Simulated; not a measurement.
# GeC+ (doublet): from Hartree-Fock to the top rungs at distance Ge1–C2 = 1.585 Å, cc-pVDZ

How much of the correlation energy of GeC+ (doublet) does each wave-function method recover here?

Computed with an electronic-structure code, Gaussian basis. Level: cc-pVDZ, core rule «outside noble gas», up to 15 orbitals frozen.

To be run: UHF; CCSD(T) on ROHF; CCSD(T) on UHF; BCCD(T) on ROHF; CISD as a restricted active space (open shells left free, so some higher excitations enter); CCSDT(Q) on ROHF; CCSDT(Q) on UHF; CASSCF and MRCISD+Q, 3 electrons in 3 orbitals; CASSCF and NEVPT2, 3 electrons in 3 orbitals; CASSCF and MRCISD+Q, 7 electrons in 8 orbitals; CASSCF and NEVPT4(SD), 7 electrons in 8 orbitals; CASSCF and NEVPT2, 7 electrons in 8 orbitals; Full CI; Full CI in the symmetry of the determinant.

20 further runs of the same task are left out: 5 for a known fault of the program, 13 that didn't finish, 2 set aside as unsound or not needed. Runs told in other sessions of the task aren't counted.

## 1. The geometry

The geometry derives from a PBE0/def2-TZVP stationary point (not a proven minimum). One bond is set to the value named and the two fragments are kept rigid. No spin-orbit coupling is included. The filled d shell of Ge may be among the frozen orbitals whatever the setting's name suggests.

2 atoms, charge 1, spin multiplicity 2.

Atoms are counted from 1 here; the program's logs count them from 0.

Bond lengths: Ge1–C2 1.585 Å.

## 2. UHF

in.yaml reads:

```yaml
crystal:
  periodic: [false, false, false]
  atoms:
    - {symbol: Ge, position_ang: [0.000000, 0.000000, 0.000000]}
    - {symbol: C, position_ang: [0.000000, 0.000000, 1.585000]}
basis:
  gaussian: {orbitals: cc-pVDZ}
total_charge: 1
magnetization: {spin_polarized: true, initial_magnetization: 1}
hamiltonian: {xc: hf}
output: {orbitals: {seedname: orbitals}}
```

Run with:

```sh
$ dft run in.yaml --threads 1 --pin off --events-out ev --progress --plain --max-ram 2393MiB
```

The runs that follow: CCSD(T) on ROHF; CCSD(T) on UHF; BCCD(T) on ROHF; CISD as a restricted active space (open shells left free, so some higher excitations enter); CCSDT(Q) on ROHF; CCSDT(Q) on UHF; CASSCF and MRCISD+Q, 3 electrons in 3 orbitals; CASSCF and NEVPT2, 3 electrons in 3 orbitals; CASSCF and MRCISD+Q, 7 electrons in 8 orbitals; CASSCF and NEVPT4(SD), 7 electrons in 8 orbitals; CASSCF and NEVPT2, 7 electrons in 8 orbitals; Full CI; Full CI in the symmetry of the determinant.

**Question.** What will the summary of the whole plan be? Wanted: FCI from the RHF energy; RMP2 from FCI; RCCSD from FCI; RCCSD(T) from FCI; RCCSDT(Q) from FCI; NEVPT2 pair from FCI; MRCISD+Q pair from FCI; NEVPT2 valence from FCI; T1 diagnostic.

**Answer**, as computed:

| quantity | value |
| --- | --- |
| FCI from the ROHF energy | -5.8230 eV |
| RMP2 from FCI | +1449.6 meV |
| RCCSD from FCI | +440.6 meV |
| RCCSD(T) from FCI | +69.8 meV |
| RCCSDT(Q) from FCI | +1.6 meV |
| NEVPT2 pair from FCI | +1039.6 meV |
| MRCISD+Q pair from FCI | +26.9 meV |
| NEVPT2 valence from FCI | +464.4 meV |
| levels within 1 kcal/mol (43 meV) | RCCSDT, RCCSDT(Q), MRCISD+Q pair, NEVPT4(SD) valence, MRCISD+Q valence |
| T1 diagnostic | 0.076 |
| effectively unpaired electrons | 1.45 |

In words: RCCSD(T) lands +69.8 meV from the yardstick (1.2 % of the correlation energy). The occupations show static correlation (1.45 effectively unpaired electrons where one determinant has 1). Of the multireference levels listed MRCISD+Q valence comes nearest in total energy (-0.4 meV), which doesn't show that its space is the better one. Coupled cluster took another determinant than the lowest Hartree-Fock one. These misses are within one basis, not against nature.

The restricted and unrestricted ladders end 0.58 eV apart at CCSDT(Q), which points to two states or an unsound top rung; rows of one don't measure the error of the other.

Time and hardware: 14 timed runs behind this (inputs of 2 atoms) took 3.7 s to 4.7 min of wall time each (median 13 s), on one thread of Intel Xeon at 2.6 GHz. For example: BCCD(T)/cc-pVDZ, 15 s; CCSD(T)/cc-pVDZ (2 runs), 15 to 21 s each; CCSDT(Q)/cc-pVDZ (2 runs), 22 to 32 s each. Each time covers all that its run computed. The hosts were shared, and the program was a development build.
